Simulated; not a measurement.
# PaTe (CsCl type): a single-point run

Wanted: a converged single-point run for PaTe (CsCl type), and a check of what comes out. The structure is shown as the input types it.

Method: Kohn-Sham DFT, with the functional, basis and potentials that each input names (as first typed).

### Step 1. Starting point

The structure is cubic, space group Pm-3m (No. 221). The conventional cell has a = 3.654 Å, b = 3.654 Å, c = 3.654 Å, α = 90.00°, β = 90.00°, γ = 90.00°. Around Pa (site symmetry m-3m) lie 8 Te at 3.16 Å. Te (site symmetry m-3m) has 8 Pa at 3.16 Å as nearest neighbours.

As a file:

```
CELL_PARAMETERS angstrom
3.65355 0.00000 0.00000
0.00000 3.65355 0.00000
0.00000 0.00000 3.65355
ATOMIC_POSITIONS crystal
Pa 0.00000 0.00000 0.00000
Te 0.50000 0.50000 0.50000
```

### Step 2. Input and run

input.yaml

```yaml
crystal:
  lattice:
    - [3.6535493271, 0.0, 0.0]
    - [0.0, 3.6535493271, 0.0]
    - [0.0, 0.0, 3.6535493271]
  atoms:
    - { symbol: Pa, position: [0.0, 0.0, 0.0], spin: 2.0 }
    - { symbol: Te, position: [0.5, 0.5, 0.5] }
basis:
  ecutwfc: 420
  ecutrho_ratio: 4
kpoints:
  mp_grid: { grid: [8, 8, 8] }
hamiltonian:
  xc: lda
  hubbard: { sites: [{ species: Pa, l: f, u_eff: 40.0 }] }
scf:
  occupations: { method: gaussian, width: 0.05 }
  max_iter: 60
output:
  forces: true
  stress: true
magnetization:
  spin_polarized: true
```

Started as:

```bash
dft run input.yaml --threads 4 --pin off --max-ram 4096MiB --backend cpu --events-out ev --progress --plain --runs-dir out
```

The program printed:

```text
Warning: RAYON_NUM_THREADS=4 ignored (pool sized by the plan → 4); use --threads N
Pa: projections on atomic orbitals take those of the free atom [Xe 4f14 5d10] 5f2 6s2 6p6 6d1 7s2, of charge +0.00 (hamiltonian.pseudopotentials.projection_atoms); the dataset's partial waves leave at most 6.5e-5 of an orbital's norm unspanned inside its sphere
Te: projections on atomic orbitals take those of the free atom [Kr] 4d10 5s2 5p4, of charge +0.00 (hamiltonian.pseudopotentials.projection_atoms); the dataset's partial waves leave at most 7.8e-6 of an orbital's norm unspanned inside its sphere
band count auto-derived: 24, from the close of a first SCF at 20 (N_el = 29.0; filled up to band 15; 20 by the electrons, moments and atoms)
Engine: dft, aarch64-unknown-linux-gnu
Pseudopotentials: kind: paw
Pseudopotential: Pa, paw, valence charge 13, recommended cutoff 420 eV (normal), Pa.paw
Pseudopotential: Te, paw, valence charge 16, recommended cutoff 420 eV (normal), Te.paw
Functional definition: SPW92
  exchange = slater_x
  correlation = pw_c
Crystal: 2 atoms, lattice volume = 48.769 Å³
Basis set: ecut = 420 eV, 949 PW (Γ)
Bands: 20, of which v1, the nominal top of the filled ones, is band 15 counted from 1 (14 counted from 0)
Symmetry: 48 space group operations
Space group: Pm-3m (ITA 221), of the structure as read, at distance tolerance 3.7e-5 Å
Magnetic group: BNS 221.92 (UNI 1594), of the structure as read, at distance tolerance 3.7e-5 Å
k-points: 35 of 512
Non-local potential: Pa, projectors of the file, l = 0: 3, l = 1: 2, l = 2: 2, l = 3: 3
Non-local potential: Te, projectors of the file, l = 0: 2, l = 1: 2, l = 2: 2, l = 3: 2
PAW form: soft (Blöchl's): semilocal exchange-correlation on the pseudo side does not see the compensation charge
PAW frozen core: Pa, regenerated for the run's functional, and the local potential with it (the file was generated under x = pbe(κ = 0.804, μ = 0.2195149727645171), c = pbe(β = 0.06672455060314922))
PAW frozen core: Te, regenerated for the run's functional, and the local potential with it (the file was generated under x = pbe(κ = 0.804, μ = 0.2195149727645171), c = pbe(β = 0.06672455060314922))
PAW one-centre angular grid: Pa, 590 points (default); XC on 64 Gauss nodes
PAW one-centre angular grid: Te, 590 points (default); XC on 64 Gauss nodes
Initial density: superposition of atomic densities (chi_scale 0.1, normalization cell)
Starting moments: Σ|m| = 2 μB on 1 of 2 sites
Initial wavefunctions: pseudopotential atomic-orbital guess
Functional: x = slater, c = lda
SCF iter   1: F=—  HF=-20095.483849 eV  |F-HF|=—  |Δ(HF+E_count)|=         —  Δρ=7.35e-2 (↑7.35e-2 ↓3.19e-2)  dr2=4.64e0  dr2_m=5.57e-1  M=0.431 μB ∫|m|=0.459 μB  β_m=0.30  ethr=3.10e-3  ⟨swp⟩=9.6  Hψ=9363  notcnv=0
preconditioner: auto → Kerker (q_TF=auto, 2.502 Å⁻¹)  [metal: Δε(μ)=0.006 eV  Ē_g=14.748 eV  σ=0.050 eV  W_gap=0.06  n_scr=18 (ndim 8)  ℏωp=21.9 eV  f_vac=0.000  D(μ)=2.05/eV (n_scr^D=18)]
spin=Collinear: Kerker preconditioning applied to the charge; magnetization (m = ρ↑ − ρ↓) channel mixes plain (no charge-response kernel on spin).
SCF iter   2: F=—  HF=-20098.591853 eV  |F-HF|=—  |Δ(HF+E_count)|=    3.11e0  Δρ=5.46e-2 (↑5.46e-2 ↓2.52e-2)  dr2=2.75e0  dr2_m=2.86e-1  M=0.347 μB ∫|m|=0.371 μB  β_m=0.30  ethr=3.10e-3  ⟨swp⟩=3.3  Hψ=2958  notcnv=0  defer=69
SCF iter   3: F=—  HF=-20099.119708 eV  |F-HF|=—  |Δ(HF+E_count)|=   5.28e-1  Δρ=1.81e-2 (↑1.71e-2 ↓1.81e-2)  dr2=1.97e-2  dr2_m=1.32e-1  M=0.311 μB ∫|m|=0.322 μB  β_m=0.30  ethr=3.10e-3  ⟨swp⟩=4.0  Hψ=3467  notcnv=0  defer=69
SCF iter   4: F=—  HF=-20100.109326 eV  |F-HF|=—  |Δ(HF+E_count)|=   9.90e-1  Δρ=1.32e-2 (↑1.29e-2 ↓1.32e-2)  dr2=1.08e-2  dr2_m=7.22e-2  M=0.248 μB ∫|m|=0.256 μB  β_m=0.30  ethr=6.80e-5  ⟨swp⟩=3.1  Hψ=3198  notcnv=0  defer=72
SCF iter   5: F=—  HF=-20100.621685 eV  |F-HF|=—  |Δ(HF+E_count)|=   5.12e-1  Δρ=9.76e-3 (↑9.76e-3 ↓8.81e-3)  dr2=2.01e-3  dr2_m=3.83e-2  M=0.213 μB ∫|m|=0.220 μB  β_m=0.30  ethr=3.73e-5  ⟨swp⟩=3.0  Hψ=3250  notcnv=0  defer=72
SCF iter   6: F=—  HF=-20100.856967 eV  |F-HF|=—  |Δ(HF+E_count)|=   2.35e-1  Δρ=6.85e-3 (↑6.51e-3 ↓6.85e-3)  dr2=8.07e-4  dr2_m=1.97e-2  M=0.201 μB ∫|m|=0.204 μB  β_m=0.30  ethr=6.94e-6  ⟨swp⟩=3.0  Hψ=3237  notcnv=0  defer=72
SCF iter   7: F=—  HF=-20100.973155 eV  |F-HF|=—  |Δ(HF+E_count)|=   1.16e-1  Δρ=4.85e-3 (↑4.85e-3 ↓4.78e-3)  dr2=2.09e-5  dr2_m=1.04e-2  M=0.188 μB ∫|m|=0.189 μB  β_m=0.30  ethr=2.78e-6  ⟨swp⟩=2.5  Hψ=2594  notcnv=0  defer=72
Mixer restart at iter 7: flushing history
spin-set hold released at iteration 7 (site moments contracting): the magnetisation degrees of freedom join the quasi-Newton model from the next iteration; the mixer history was flushed
SCF iter   8: F=—  HF=-20101.031181 eV  |F-HF|=—  |Δ(HF+E_count)|=   5.80e-2  Δρ=3.61e-3 (↑3.61e-3 ↓3.57e-3)  dr2=8.98e-6  dr2_m=5.76e-3  M=0.169 μB ∫|m|=0.170 μB  β_m=0.65  ethr=7.20e-8  ⟨swp⟩=3.5  Hψ=3029  notcnv=0  defer=72
SCF iter   9: F=—  HF=-20101.089572 eV  |F-HF|=—  |Δ(HF+E_count)|=   5.84e-2  Δρ=8.35e-4 (↑8.35e-4 ↓8.22e-4)  dr2=3.62e-6  dr2_m=3.06e-4  M=0.081 μB ∫|m|=0.081 μB  β_m=0.82  ethr=3.10e-8  ⟨swp⟩=4.7  Hψ=4010  notcnv=0  defer=72
SCF iter  10: F=—  HF=-20101.090111 eV  |F-HF|=—  |Δ(HF+E_count)|=   5.38e-4  Δρ=5.04e-4 (↑5.04e-4 ↓4.92e-4)  dr2=1.45e-6  dr2_m=1.10e-4  M=0.052 μB ∫|m|=0.052 μB  β_m=0.91  ethr=1.25e-8  ⟨swp⟩=3.2  Hψ=2953  notcnv=0  defer=72
SCF iter  11: F=—  HF=-20101.090442 eV  |F-HF|=—  |Δ(HF+E_count)|=   3.31e-4  Δρ=4.64e-5 (↑4.37e-5 ↓4.64e-5)  dr2=1.43e-7  dr2_m=8.37e-7  M=0.005 μB ∫|m|=0.005 μB  β_m=0.96  ethr=4.99e-9  ⟨swp⟩=4.5  Hψ=3336  notcnv=0  defer=72
SCF iter  12: F=-20101.090445 eV  HF=-20101.090445 eV  |F-HF|=1.10e-8  |Δ(HF+E_count)|=   2.72e-6  Δρ=7.15e-6 (↑7.02e-6 ↓7.15e-6)  dr2=2.44e-8  dr2_m=1.46e-8  M=0.001 μB ∫|m|=0.001 μB  ethr=3.45e-10  ⟨swp⟩=15.4  Hψ=11939  notcnv=0
SCF 1, on 20 bands, converged in 12 iterations: F = -20101.090445 eV; the run's SCF on all bands comes behind
The result of the SCF on 20 bands, without a stress, told ahead of the SCF on all bands, whose result is the run's:
SCF converged after 12 iterations
Magnetization: 0.0006 μB (14.5003 up, 14.4997 down)
Absolute magnetization: 0.0006 μB (∫|ρ↑−ρ↓|, with the PAW one-centre terms)
Spin contamination: 0.0000 ħ² per cell (⟨S²⟩ above its minimum at these occupations)
Per-site moments (μB) at R_I (Å): [(0.00029639688678115175, 1.3051774441398585), (7.169494240971481e-5, 1.3051774441398585)]
Free energy (F): -20101.090445 eV
Harris-Foulkes:  -20101.090445 eV  (|F-HF|=1.10e-8)
Internal energy: -20101.086204 eV  (E = F + TS)
E sigma→0 (E₀):  -20101.088324 eV
Entropy (-TS):   -0.004241 eV (-2.120 meV/atom)
Fermi energy:    18.889221 eV
--- Per-component energies (eV) ---
  E_band       = -115.417020
  E_kinetic    = 441.081715
  E_local      = -1173.228983  (includes V_loc(G=0)·N_el)
  E_nonlocal   = -145.750387
  E_hartree    = 761.809170
  E_xc         = -370.611843
  E_vxc        = -299.523815  (∫ρ·V_xc dr)
  E_hubbard    = 0.446067  (on-site DFT+U / exact-exchange correction)
  E_vhub       = 0.445158  (the Hubbard potential's part of the band-sum identity)
  E_paw        = -16582.070742  (= ΣΔE_a)
  E_vpaw       = -462.062095  (= ΣTr[D̂ρ^β])
  E_aug_tail   = -0.000174  (compensation charges beyond the density's cutoff)
  E_ewald      = -3033.711886
  E_core_change = 0.950858  (= ΣΔE_core)
  E_smearing   = -0.004241  (= −TS)
  E_closure    = -0.000000  (closes the sum)
  Σ components = -20101.090445   (vs F -20101.090445, Δ=0.00e0)
--- Forces (eV/Å), atoms counted from 1 ---
  atom   1  Pa     0.00000000    -0.00000000    -0.00000000
  atom   2  Te     0.00000000    -0.00000000     0.00000000
  max |Σ_I F_I| component: 2.96e-29 eV/Å
--- Band table (eV; the first three rows and the last of 70) ---
  k-point 0 ↑: bands = ["-27.5215", "-19.0592", "-19.0592", "-19.0566", "-19.0566", "-19.0566", "-2.7734", "-2.7734", "-2.7734", "4.4058", "15.1219", "15.1219", "17.1589", "17.1589", "17.1589", "20.3687", "20.6429", "20.6429", "20.6429", "26.8080"]
  k-point 1 ↑: bands = ["-27.5139", "-19.0578", "-19.0571", "-19.0565", "-19.0565", "-19.0556", "-2.9379", "-2.7603", "-2.7603", "4.6595", "14.6127", "15.2383", "16.6842", "16.6842", "17.1167", "20.7022", "21.1296", "21.1296", "21.4337", "25.8004"]
  k-point 2 ↑: bands = ["-27.4989", "-19.0562", "-19.0562", "-19.0544", "-19.0531", "-19.0519", "-3.3011", "-2.7271", "-2.7271", "5.3230", "13.0472", "15.5396", "15.8158", "15.8158", "18.4022", "20.8499", "22.1183", "22.1183", "22.9487", "24.3768"]
  k-point 34 ↓: bands = ["-27.4161", "-19.0661", "-19.0661", "-19.0661", "-19.0372", "-19.0372", "-3.3035", "-3.3035", "-3.3035", "7.7095", "11.5359", "11.5359", "11.5359", "22.6193", "22.6193", "22.6193", "23.6875", "23.6875", "25.2765", "25.2765"]
WARN, of that result alone: the starting moments were not kept: the SCF closed with an absolute magnetisation of 6.2e-4 μB, where they sum to 2 μB in size (1 site). That is at most 0.1 of that sum. Measured as dr2_m measures the in/out step, that magnetisation stands 2.6e-8 eV from none, at or under the dr2_threshold of 1.0e-7 eV: it is no larger than a step whose dr2_m would equal this threshold. The system may hold no moment; this SCF shows only that its start led to no more than that. To try another start: raise the starting moments (crystal.atoms[].spin, magnetization.per_species, magnetization.initial_magnetization, or on a non-collinear deck that types none of these the spinor_matrix: blocks that start its atoms; where the total moment is fixed, keep their sum and leave initial_magnetization as it is; typed ones take the place of any that the run laid by itself, positive ones on a crystal's lanthanoids without a Hubbard term where scf.initial_density.shell_occupations: [] is typed) or, if the notice of its spin-set hold's release reads "site moments contracting" or "site moments show no strong build", lengthen the hold (scf.mixing.spin_hold: { on: { confirm: 4 } }). Each may lead to a state that holds a moment.
Bands: 24, of which v1, the nominal top of the filled ones, is band 15 counted from 1 (14 counted from 0)
Initial density: handed on by an earlier stage of this run
Starting moments: Σ|m| = 2 μB on 1 of 2 sites; this step starts from the density that it was given
iter 1 solved again at ethr=2.80e-7 eV; its pass at ethr=3.10e-3 eV (dr2=8.13e-5 eV) is discarded
SCF iter   1: F=—  HF=-20101.090445 eV  |F-HF|=—  |Δ(HF+E_count)|=         —  Δρ=7.16e-6 (↑7.01e-6 ↓7.16e-6)  dr2=2.45e-8  dr2_m=1.46e-8  M=0.001 μB ∫|m|=0.001 μB  β_m=0.30  ethr=2.80e-7  ⟨swp⟩=6.2  Hψ=16121  notcnv=0
eigensolver tolerance schedule: the retry pair's looser diagonalisation over-reported the residual by 3322.80 of it (diagonalisation noise at 0.43 of the residual, at the tolerance the schedule requests for it); recorded, not acted on — ethr = c·dr2/N_el stays at c = 1.0e-1
preconditioner: auto → Kerker (q_TF=auto, 2.502 Å⁻¹)  [metal: Δε(μ)=0.024 eV  Ē_g=11.964 eV  σ=0.050 eV  W_gap=0.26  n_scr=18 (ndim 8)  ℏωp=17.6 eV  f_vac=0.000  D(μ)=3.39/eV (n_scr^D=32)]
spin=Collinear: Kerker preconditioning applied to the charge; magnetization (m = ρ↑ − ρ↓) channel mixes plain (no charge-response kernel on spin).
iter 2 did not close the SCF: its close was put off for a magnetic moment that had not settled (scf_convergence_deferred on its scf_iter line)
SCF iter   2: F=-20101.090445 eV  HF=-20101.090445 eV  |F-HF|=1.08e-8  |Δ(HF+E_count)|=   4.43e-7  Δρ=5.94e-6 (↑5.80e-6 ↓5.94e-6)  dr2=1.36e-8  dr2_m=1.09e-8  M=0.001 μB ∫|m|=0.001 μB  β_m=0.65  ethr=8.43e-11  ⟨swp⟩=12.1  Hψ=9819  notcnv=0
iter 3 did not close the SCF: its close was put off for a magnetic moment that had not settled (scf_convergence_deferred on its scf_iter line)
SCF iter   3: F=-20101.090445 eV  HF=-20101.090445 eV  |F-HF|=2.01e-9  |Δ(HF+E_count)|=   3.09e-8  Δρ=2.04e-6 (↑2.04e-6 ↓1.92e-6)  dr2=2.68e-10  dr2_m=1.64e-9  M=0.000 μB ∫|m|=0.000 μB  β_m=0.75  ethr=4.68e-11  ⟨swp⟩=3.2  Hψ=6086  notcnv=0
iter 4 did not close the SCF: its close was put off for a magnetic moment that had not settled (scf_convergence_deferred on its scf_iter line)
SCF iter   4: F=-20101.090445 eV  HF=-20101.090445 eV  |F-HF|=4.07e-10  |Δ(HF+E_count)|=   3.92e-9  Δρ=1.04e-6 (↑1.04e-6 ↓9.05e-7)  dr2=1.21e-10  dr2_m=3.70e-10  M=0.000 μB ∫|m|=0.000 μB  β_m=0.87  ethr=1.00e-12  ⟨swp⟩=2.2  Hψ=5700  notcnv=0
SCF iter   5: F=-20101.090445 eV  HF=-20101.090445 eV  |F-HF|=0.00e0  |Δ(HF+E_count)|=   1.01e-9  Δρ=1.71e-7 (↑1.71e-7 ↓1.54e-7)  dr2=1.91e-11  dr2_m=6.53e-12  M=0.000 μB ∫|m|=0.000 μB  ethr=1.00e-12  ⟨swp⟩=2.2  Hψ=5463  notcnv=0
SCF 2 converged in 5 iterations: F = -20101.090445 eV  dr2 = 1.91e-11
WARN: the starting moments were not kept: the SCF closed with an absolute magnetisation of 1.2e-5 μB, where they sum to 2 μB in size (1 site). That is at most 0.1 of that sum. Measured as dr2_m measures the in/out step, that magnetisation stands 1.0e-11 eV from none, at or under the dr2_threshold of 1.0e-7 eV: it is no larger than a step whose dr2_m would equal this threshold. The system may hold no moment; this SCF shows only that its start led to no more than that. This SCF took its magnetisation from the state that an earlier stage of the run handed on, and the starting moments (crystal.atoms[].spin, magnetization.per_species, magnetization.initial_magnetization, or on a non-collinear deck that types none of these the spinor_matrix: blocks that start its atoms; where the total moment is fixed, keep their sum and leave initial_magnetization as it is) reach it only through that state. Under a hybrid functional, moments that its semilocal warm-up loses can be held through it (magnetization.spin_locking: {lock_spins: true, release_at_the_exchange_loop: true}, refused in a deck that types no crystal.atoms[].spin or magnetization.per_species, and beside md: or magnetic_configurations:, beside output.atomic_orbital_hamiltonian at one k-point under exchange of full range, and beside output.current_voltage). To try another start, change the starting moments or, where the run itself opened from a saved state (the deck's checkpoint.read, a session's seed or a resume), run it without that state.
SCF converged after 17 iterations (12 of them on 20 bands)
Magnetization: 0.0000 μB (14.5000 up, 14.5000 down)
Absolute magnetization: 0.0000 μB (∫|ρ↑−ρ↓|, with the PAW one-centre terms)
Spin contamination: 0.0000 ħ² per cell (⟨S²⟩ above its minimum at these occupations)
Per-site moments (μB) at R_I (Å): [(6.094492835118852e-6, 1.3051774441398585), (1.021886705447698e-6, 1.3051774441398585)]
Free energy (F): -20101.090445 eV
Harris-Foulkes:  -20101.090445 eV  (|F-HF|=0.00e0)
Internal energy: -20101.086205 eV  (E = F + TS)
E sigma→0 (E₀):  -20101.088325 eV
Entropy (-TS):   -0.004240 eV (-2.120 meV/atom)
Fermi energy:    18.889217 eV
--- Per-component energies (eV) ---
  E_band       = -115.419095
  E_kinetic    = 441.081493
  E_local      = -1173.230270  (includes V_loc(G=0)·N_el)
  E_nonlocal   = -145.750626
  E_hartree    = 761.810877
  E_xc         = -370.611827
  E_vxc        = -299.523792  (∫ρ·V_xc dr)
  E_hubbard    = 0.446072  (on-site DFT+U / exact-exchange correction)
  E_vhub       = 0.445162  (the Hubbard potential's part of the band-sum identity)
  E_paw        = -16582.070723  (= ΣΔE_a)
  E_vpaw       = -462.062499  (= ΣTr[D̂ρ^β])
  E_aug_tail   = -0.000174  (compensation charges beyond the density's cutoff)
  E_ewald      = -3033.711886
  E_core_change = 0.950858  (= ΣΔE_core)
  E_smearing   = -0.004240  (= −TS)
  E_closure    = -0.000000  (closes the sum)
  Σ components = -20101.090445   (vs F -20101.090445, Δ=0.00e0)
--- Forces (eV/Å), atoms counted from 1 ---
  atom   1  Pa    -0.00000000    -0.00000000     0.00000000
  atom   2  Te     0.00000000    -0.00000000    -0.00000000
  max |Σ_I F_I| component: 2.45e-29 eV/Å
--- Stress (GPa, compression-positive) ---
       21.208280       0.000000       0.000000
       -0.000000      21.208280      -0.000000
        0.000000      -0.000000      21.208280
  P = ⅓ Tr σ = 21.2083 GPa (212.083 kbar)
--- Band table (eV; the first three rows and the last of 70) ---
  k-point 0 ↑: bands = ["-27.5213", "-19.0594", "-19.0594", "-19.0568", "-19.0568", "-19.0568", "-2.7733", "-2.7733", "-2.7733", "4.4059", "15.1221", "15.1221", "17.1590", "17.1590", "17.1590", "20.3689", "20.6431", "20.6431", "20.6431", "26.8081", "26.8081", "29.8135", "29.8135", "29.8135"]
  k-point 1 ↑: bands = ["-27.5138", "-19.0580", "-19.0572", "-19.0567", "-19.0567", "-19.0558", "-2.9378", "-2.7602", "-2.7602", "4.6596", "14.6129", "15.2385", "16.6843", "16.6843", "17.1169", "20.7024", "21.1298", "21.1298", "21.4338", "25.8006", "27.2795", "30.1354", "30.1354", "31.1163"]
  k-point 2 ↑: bands = ["-27.4988", "-19.0564", "-19.0564", "-19.0546", "-19.0533", "-19.0521", "-3.3009", "-2.7269", "-2.7269", "5.3230", "13.0473", "15.5398", "15.8159", "15.8159", "18.4024", "20.8501", "22.1184", "22.1184", "22.9488", "24.3770", "28.8569", "28.9510", "28.9510", "30.1874"]
  k-point 34 ↓: bands = ["-27.4161", "-19.0663", "-19.0663", "-19.0663", "-19.0374", "-19.0374", "-3.3036", "-3.3036", "-3.3036", "7.7094", "11.5358", "11.5358", "11.5358", "22.6191", "22.6191", "22.6191", "23.6874", "23.6874", "25.2763", "25.2763", "25.2763", "25.8121", "33.7339", "33.7421"]
Occupation matrices written to <dir>
```

Wall time 9.2 s (4 threads of Arm Neoverse N1, shared host); peak memory 0.48 GiB.

### Step 3. Checking the result

This run ends as converged, with warnings (filled band counts differ across k points, seeded moment not kept). It gives a pressure of 21 GPa, which is large and calls for a look at the input.

Look at the input: hamiltonian.hubbard.sites is [{species: Pa, l: f, u_eff: 40.0}]. The U is far outside the few eV that correlated shells need; it reshapes the shell's occupations.

Run again and compare: delete hamiltonian.hubbard.sites.

### Step 4. Second run, to compare

The level of theory is now DFT LDA, scalar-relativistic, plane waves, PAW.

Besides the cure, the input differs in: starting moments or positions, scf.max_iter, output requests.

input.yaml

```yaml
crystal:
  lattice:
    - [3.6535493271, 0.0, 0.0]
    - [0.0, 3.6535493271, 0.0]
    - [0.0, 0.0, 3.6535493271]
  atoms:
    - { symbol: Pa, position: [0.0, 0.0, 0.0], spin: 0.05 }
    - { symbol: Te, position: [0.5, 0.5, 0.5] }
basis:
  ecutwfc: 420
  ecutrho_ratio: 4
kpoints:
  mp_grid: { grid: [8, 8, 8] }
hamiltonian:
  xc: lda
scf:
  occupations: { method: gaussian, width: 0.05 }
output:
  forces: true
  stress: true
  eigenvalues: true
  populations: true
magnetization:
  spin_polarized: true
```

Started as:

```bash
dft run input.yaml --threads 4 --pin off --max-ram 4096MiB --backend cpu --events-out ev --progress --plain --runs-dir out
```

Excerpt of the output:

```text
[...]
Basis set: ecut = 420 eV, 949 PW (Γ)
[...]
Magnetic group: BNS 221.92 (UNI 1594), of the structure as read, at distance tolerance 3.7e-5 Å
k-points: 35 of 512
[...]
SCF iter   1: F=—  HF=-20107.648843 eV  |F-HF|=—  |Δ(HF+E_count)|=         —  Δρ=4.94e-2 (↑4.94e-2 ↓3.27e-2)  dr2=4.01e-1  dr2_m=6.91e-1  M=0.172 μB ∫|m|=0.203 μB  β_m=0.30  ethr=1.38e-3  ⟨swp⟩=1.0  Hψ=10419  notcnv=0
[...]
preconditioner: auto → Kerker (q_TF=auto, 2.502 Å⁻¹)  [metal: Δε(μ)=0.045 eV  Ē_g=11.337 eV  σ=0.050 eV  W_gap=0.46  n_scr=18 (ndim 8)  ℏωp=21.9 eV  f_vac=0.000  D(μ)=2.85/eV (n_scr^D=26)]
[...]
SCF iter   2: F=—  HF=-20107.506508 eV  |F-HF|=—  |Δ(HF+E_count)|=   1.42e-1  Δρ=3.53e-2 (↑3.53e-2 ↓2.33e-2)  dr2=2.24e-1  dr2_m=3.48e-1  M=0.156 μB ∫|m|=0.181 μB  β_m=0.65  ethr=1.38e-3  ⟨swp⟩=2.0  Hψ=2323  notcnv=0
[...]
SCF iter   9: F=-20107.372040 eV  HF=-20107.372040 eV  |F-HF|=1.39e-8  |Δ(HF+E_count)|=   2.18e-8  Δρ=3.16e-6 (↑1.95e-6 ↓3.16e-6)  dr2=1.72e-8  dr2_m=2.28e-10  M=-0.000 μB ∫|m|=0.000 μB  β_m=0.93  ethr=5.93e-11  ⟨swp⟩=5.5  Hψ=7362  notcnv=0
SCF iter  10: F=-20107.372040 eV  HF=-20107.372040 eV  |F-HF|=1.09e-10  |Δ(HF+E_count)|=   2.85e-9  Δρ=3.04e-7 (↑3.04e-7 ↓1.83e-7)  dr2=1.38e-10  dr2_m=3.27e-12  M=-0.000 μB ∫|m|=0.000 μB  ethr=5.93e-11  ⟨swp⟩=1.8  Hψ=4659  notcnv=0
[...]
SCF converged after 10 iterations
Magnetization: -0.0000 μB (14.5000 up, 14.5000 down)
[...]
Free energy (F): -20107.372040 eV
[...]
E sigma→0 (E₀):  -20107.370654 eV
[...]
Fermi energy:    17.679592 eV
[...]
  P = ⅓ Tr σ = 0.0039 GPa (0.039 kbar)
[...]
```

It took 5.2 s on 4 threads of Arm Neoverse N1, shared host; peak memory 0.47 GiB.

| run | ending | energy change | pressure (GPa) | gap (eV) | force (eV/Å) | cycles | time |
| --- | --- | --- | --- | --- | --- | --- | --- |
| first try | converged | +3.14 eV/atom (with the U term) | 21.2 | 0.00 | 0.00 | 17 | 9.2 s |
| second try | converged | 0 | 0.0 | 0.00 | 0.00 | 10 | 5.2 s (other work) |

### Step 5. Results

| quantity | value |
| --- | --- |
| first try | converged, 17 SCF cycles |
| fault in the input | unphysical U |
| second try | converged, 10 SCF cycles |
| energy (zero set by the potentials) | -20107.3720 eV |
| pressure | 0.00 GPa |
| gap on the mesh | none (metal on this mesh) |
| largest force | 0.000 eV/Å |

What this shows: Both runs converge, but their results differ; on mending, the pressure goes from 21.2 to 0.0 GPa. Only the second answers the question as it was meant.
